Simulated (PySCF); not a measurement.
# C3EuN3 (Eu(NC)3-): the cost of one run

Computed with PySCF 2.14.0. Level: PBE0, Eu lcecp-0-SVP with ECP53, N def2-SVP, C def2-SVP; scalar-relativistic core potentials, no spin–orbit coupling.

1 further run of the same task is left out (for a known fault of the program).

### Step 1. Where the work starts

7 atoms, charge -1, spin multiplicity 1.

Bond lengths: Eu1–N2 2.516 Å, Eu1–N4 2.516 Å, Eu1–N6 2.516 Å, N2–C3 1.180 Å, N4–C5 1.180 Å, N6–C7 1.180 Å. Angles: N2–Eu1–N4 120.0°, N2–Eu1–N6 120.0°, N4–Eu1–N6 120.0°, Eu1–N2–C3 180.0°, Eu1–N4–C5 180.0°, Eu1–N6–C7 180.0°.

As a file:

```xyz
7

Eu    0.00000    0.00000    0.00000
N     2.51570    0.00000    0.00000
C     3.69570    0.00000    0.00000
N    -1.25780    2.17860    0.00000
C    -1.84780    3.20050    0.00000
N    -1.25780   -2.17860    0.00000
C    -1.84780   -3.20050    0.00000
```

Formal oxidation states: Eu +2. Each metal's 7 4f electrons lie in its core potential, so multiplicities, spins and levels count the valence alone.

### Step 2. SCF at the start, singlet

run.py (the lines that set the calculation) reads:

```python
mol = gto.M(atom='''
Eu     0.00000     0.00000     0.00000
N      2.51570     0.00000     0.00000
C      3.69570     0.00000     0.00000
N     -1.25780     2.17860     0.00000
C     -1.84780     3.20050     0.00000
N     -1.25780    -2.17860     0.00000
C     -1.84780    -3.20050     0.00000''',
    basis={'Eu': 'lcecp-0-SVP', 'N': 'def2-SVP', 'C': 'def2-SVP'},
    ecp={'Eu': 'lcecp-0-SVP'},
    charge=-1, spin=0)
mf = dft.RKS(mol, xc='PBE0')
mf.grids.atom_grid = (50, 194)  # f atoms: unpruned, at least (60, 302)
mf = mf.density_fit()  # fitting sets: Eu AutoAux, N def2-universal-JKFIT, C def2-universal-JKFIT
mf.conv_tol = 1e-08; mf.max_cycle = 55
mf.kernel(dm0)  # dm0: free metal ions and neutral atoms
```

On the command line:

```console
$ OMP_NUM_THREADS=2 python run.py
```

Q: Estimate wall time and peak memory on 2 threads of Arm Neoverse V2, shared host.

About 3.3 s, with a peak of 0.59 GiB.
